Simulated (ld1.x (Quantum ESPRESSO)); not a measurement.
# A TM potential for lanthanum, from input to tests

Aim: build the potential from the settings below, then test how well it stands in for the atom: other configurations, scattering, ghost states and the plane-wave cutoff that it needs.

The numbers are computed with ld1.x (Quantum ESPRESSO) 7.5 (PBE, scalar-relativistic, spin-unpolarised reference atom).

**1. The design**

Typed settings, in words:

| Property | Result |
| --- | --- |
| element | lanthanum (La, Z = 57) |
| type | norm-conserving Troullier–Martins (Kleinman–Bylander form) |
| frozen core | [Kr] 4d10 |
| valence charge | 11 |
| reference configuration | 4f0 5s2 5p6 5d1 6s2 6p0 |
| partial waves | 5s (bound): rc 2.00 bohr; 5d (bound): rc 3.40 bohr; 4f (bound, empty): rc 1.15 bohr; 5p (bound): rc 2.60 bohr |
| occupied shells without a wave | 6s |
| local potential | the p channel |
| core correction | a·sin(br)/r model core inside 0.65 bohr |

The outer shells as boxes (Hund's rule for the drawing; the calculation is spin-unpolarised):

```
[Kr] core
4d [↑↓][↑↓][↑↓][↑↓][↑↓]
4f [  ][  ][  ][  ][  ][  ][  ]
5s [↑↓]
5p [↑↓][↑↓][↑↓]
5d [↑ ][  ][  ][  ][  ]
6s [↑↓]
6p [  ][  ][  ]
```

The nodes and maxima of the atom's own shells, from an earlier all-electron run, set the scale for the radii.

All-electron outer shells of the reference configuration (PBE, scalar-relativistic, ld1.x):

```json
{"shell": "4p", "level (eV)": "-200.00", "outermost node (bohr)": "0.34", "outermost maximum (bohr)": "0.63"}
{"shell": "4d", "level (eV)": "-103.85", "outermost node (bohr)": "0.32", "outermost maximum (bohr)": "0.68"}
{"shell": "5s", "level (eV)": "-38.92", "outermost node (bohr)": "0.77", "outermost maximum (bohr)": "1.41"}
{"shell": "5p", "level (eV)": "-22.40", "outermost node (bohr)": "0.83", "outermost maximum (bohr)": "1.58"}
{"shell": "4f", "level (eV)": "-4.35", "outermost node (bohr)": "–", "outermost maximum (bohr)": "0.75"}
{"shell": "6s", "level (eV)": "-3.68", "outermost node (bohr)": "1.86", "outermost maximum (bohr)": "3.84"}
{"shell": "5d", "level (eV)": "-3.09", "outermost node (bohr)": "0.95", "outermost maximum (bohr)": "2.21"}
{"shell": "6p", "level (eV)": "-1.35", "outermost node (bohr)": "2.21", "outermost maximum (bohr)": "4.93"}
```

**2. Generating the potential**

Contents of La.in:

```
 &input
   title='La', zed=57., rel=1, dft='PBE', iswitch=3,
   config='[Xe] 4f0 5d1 6s2 6p0',
   nld=4, rlderiv=3.70, eminld=-5.0, emaxld=5.0, deld=0.02
 /
 &inputp
   pseudotype=2, tm=.true., lloc=1,
   nlcc=.true., rcore=0.65,
   file_pseudopw='La.UPF', file_wfcaegen='ae.wfc', file_wfcncgen='nc.wfc', file_beta='beta', file_chi='chi'
 /
4
5S  1  0   2.00   0.00  2.00  2.00  0.0
5D  3  2   1.00   0.00  3.40  3.40  0.0
4F  4  3   0.00   0.00  1.15  1.15  0.0
5P  2  1   6.00   0.00  2.60  2.60  0.0
 &test
   configts(1)='4f0 5s2 5p6 5d1 6s2 6p0'
 /
```

On the command line:

```bash
ld1.x < La.in > La.out
```

Output in La.out (without the banner and most projector matrices):

```text
     Program LD1 v.7.5
     --------------------------- All-electron run ----------------------------

     La
     scalar relativistic calculation

     atomic number is 57.00
     dft =PBE   lsd =0 sic =0 latt =0  beta=0.20 tr2=1.0E-14
     Exchange-correlation= PBE
                           (   1   4   3   4   0   0   0)
     mesh =1253 r(mesh) = 100.17801 a.u. xmin = -7.00 dx = 0.01250
     1 Ry =  13.60569312 eV, c = 137.03599908

     n l     nl                  e(Ry)          e(Ha)          e(eV)
     1 0     1S 1( 2.00)     -2848.2624     -1424.1312    -38752.5841
     2 0     2S 1( 2.00)      -453.4136      -226.7068     -6169.0067
     2 1     2P 1( 6.00)      -406.3601      -203.1801     -5528.8112
     3 0     3S 1( 2.00)       -96.9800       -48.4900     -1319.4804
     3 1     3P 1( 6.00)       -81.9569       -40.9784     -1115.0800
     4 0     4S 1( 2.00)       -19.5843        -9.7922      -266.4581
     4 1     4P 1( 6.00)       -14.6996        -7.3498      -199.9978
     3 2     3D 1(10.00)       -60.3798       -30.1899      -821.5086
     5 0     5S 1( 2.00)        -2.8608        -1.4304       -38.9238
     5 1     5P 1( 6.00)        -1.6464        -0.8232       -22.4001
     4 2     4D 1(10.00)        -7.6327        -3.8164      -103.8486
     4 3     4F 1( 0.00)        -0.3194        -0.1597        -4.3451
     5 2     5D 1( 1.00)        -0.2271        -0.1136        -3.0902
     6 0     6S 1( 2.00)        -0.2704        -0.1352        -3.6794
     6 1     6P 1( 0.00)        -0.0994        -0.0497        -1.3518

     final scf error:  7.1E-15 reached in  24 iterations

     Etot =  -16986.577802 Ry,   -8493.288901 Ha, -231114.164786 eV

     Ekin =   17968.644727 Ry,    8984.322364 Ha,  244475.865997 eV
     Encl =  -41108.807198 Ry,  -20554.403599 Ha, -559313.815392 eV
     Eh   =    6559.768131 Ry,    3279.884065 Ha,   89250.192146 eV
     Exc  =    -406.183462 Ry,    -203.091731 Ha,   -5526.407536 eV

     normalization and overlap integrals

     s(1S/1S) =  1.000000  <r> =   0.0251  <r2> =    0.0009  r(max) =   0.0161
     s(2S/2S) =  1.000000  <r> =   0.1074  <r2> =    0.0136  r(max) =   0.0914
     s(2P/2P) =  1.000000  <r> =   0.0942  <r2> =    0.0108  r(max) =   0.0729
     s(3S/3S) =  1.000000  <r> =   0.2852  <r2> =    0.0929  r(max) =   0.2610
     s(3P/3P) =  1.000000  <r> =   0.2832  <r2> =    0.0930  r(max) =   0.2546
     s(4S/4S) =  1.000000  <r> =   0.6542  <r2> =    0.4827  r(max) =   0.6108
     s(4P/4P) =  1.000000  <r> =   0.6931  <r2> =    0.5459  r(max) =   0.6341
     s(3D/3D) =  1.000000  <r> =   0.2600  <r2> =    0.0797  r(max) =   0.2111
     s(5S/5S) =  1.000000  <r> =   1.5570  <r2> =    2.7222  r(max) =   1.4112
     s(5P/5P) =  1.000000  <r> =   1.8039  <r2> =    3.6867  r(max) =   1.5792
     s(4D/4D) =  1.000000  <r> =   0.7675  <r2> =    0.6831  r(max) =   0.6750
     s(4F/4F) =  1.000000  <r> =   1.1808  <r2> =    1.8762  r(max) =   0.7460
     s(5D/5D) =  1.000000  <r> =   3.0007  <r2> =   10.8668  r(max) =   2.2132
     s(6S/6S) =  1.000000  <r> =   4.4227  <r2> =   22.1303  r(max) =   3.8361
     s(6P/6P) =  1.000000  <r> =   5.9851  <r2> =   41.0268  r(max) =   4.9256

     ------------------------ End of All-electron run ------------------------

     --------------------- Generating NC pseudopotential ---------------------

      Generating local pot.: lloc=1, matching radius rcloc =   2.6000

      Computing core charge for nlcc:

       r > 0.65 : true rho core
       r < 0.65 : rho core = a sin(br)/r    a=  60.40  b=   3.30

      Integrated core pseudo-charge :  24.01

      Wfc   5S  rcut= 1.978  Using Troullier-Martins method

      Wfc   5D  rcut= 3.428  Using Troullier-Martins method

      Wfc   4F  rcut= 1.141  Using Troullier-Martins method

     ------------------- End of pseudopotential generation -------------------

     [... the all-electron block is printed once more ...]


     Computing logarithmic derivative in   3.71812

       Warning: n=3, l=1 expected 1 nodes, found 0
       Setting wfc to zero for this iteration
       (This warning will only be printed once per wavefunction)

     Computing logarithmic derivative in   3.71812
     Computing the partial wave expansion
     R is outside the sphere for l=    0 j= 0.00
       no projector for channel:   1
     R is outside the sphere for l=    2 j= 0.00
     R is outside the sphere for l=    3 j= 0.00

     ---------------------- Testing the pseudopotential ----------------------

     La
     scalar relativistic calculation

     atomic number is 57.00   valence charge is 11.00
     dft =PBE   lsd =0 sic =0 latt =0  beta=0.20 tr2=1.0E-14
     mesh =1253 r(mesh) = 100.17801 xmin = -7.00 dx = 0.01250

     n l     nl             e AE (Ry)        e PS (Ry)    De AE-PS (Ry)
     4 3     4F   1( 0.00)       -0.31936       -0.31927       -0.00009
     1 0     5S   1( 2.00)       -2.86085       -2.86085        0.00001
     2 1     5P   1( 6.00)       -1.64638       -1.64638        0.00000
     3 2     5D   1( 1.00)       -0.22713       -0.22713        0.00000
     2 0     6S   1( 2.00)       -0.27043       -0.26328       -0.00714  !
     3 1     6P   1( 0.00)       -0.09935       -0.09935        0.00000

     eps = 2.4E-15  iter = 31

     Etot =  -16986.577802 Ry,   -8493.288901 Ha, -231114.164786 eV
     Etotps =  -125.164257 Ry,     -62.582129 Ha,   -1702.946472 eV

     Ekin =      15.009583 Ry,       7.504791 Ha,     204.215777 eV
     Encl =    -116.791955 Ry,     -58.395977 Ha,   -1589.035499 eV
     Ehrt =      49.085796 Ry,      24.542898 Ha,     667.846272 eV
     Ecxc =     -72.305351 Ry,     -36.152676 Ha,    -983.764418 eV
     (Ecc =     -61.501727 Ry,     -30.750864 Ha,    -836.773628 eV)
     Epseu=      -0.162329 Ry,      -0.081165 Ha,      -2.208605 eV

     ---------------------- End of pseudopotential test ----------------------
```

Wall time 1.8 s (1 thread of Neoverse-V2, shared host). This counts the later configuration tests of the new file too.

All-electron and pseudo partial waves u(r) = r·R(r), from the program's wave files:

```csv
r (bohr),5p AE,5p PS,5d AE,5d PS
0.170,0.2576,0.0220,0.1759,0.0016
0.340,-0.0538,0.0858,-0.0617,0.0121
0.510,-0.4418,0.1850,-0.2605,0.0387
0.680,-0.3134,0.3096,-0.2442,0.0851
0.850,0.0495,0.4466,-0.1031,0.1510
1.020,0.4051,0.5810,0.0730,0.2319
1.190,0.6617,0.6975,0.2375,0.3202
1.360,0.8092,0.7828,0.3728,0.4070
1.530,0.8660,0.8277,0.4746,0.4840
1.700,0.8580,0.8299,0.5451,0.5453
1.870,0.8083,0.7942,0.5890,0.5878
2.040,0.7357,0.7308,0.6117,0.6120
2.210,0.6533,0.6523,0.6185,0.6200
2.380,0.5696,0.5695,0.6135,0.6153
2.550,0.4899,0.4899,0.6004,0.6018
2.720,0.4171,0.4171,0.5817,0.5825
2.890,0.3523,0.3523,0.5596,0.5599
3.060,0.2957,0.2957,0.5354,0.5355
3.230,0.2470,0.2470,0.5102,0.5102
3.400,0.2056,0.2056,0.4847,0.4847
3.570,0.1706,0.1706,0.4593,0.4593
3.740,0.1412,0.1412,0.4342,0.4342
3.910,0.1166,0.1166,0.4097,0.4097
4.080,0.0961,0.0961,0.3858,0.3858
4.250,0.0790,0.0790,0.3626,0.3626
4.420,0.0649,0.0649,0.3403,0.3403
```

(Part 1 of 2 ends here.)
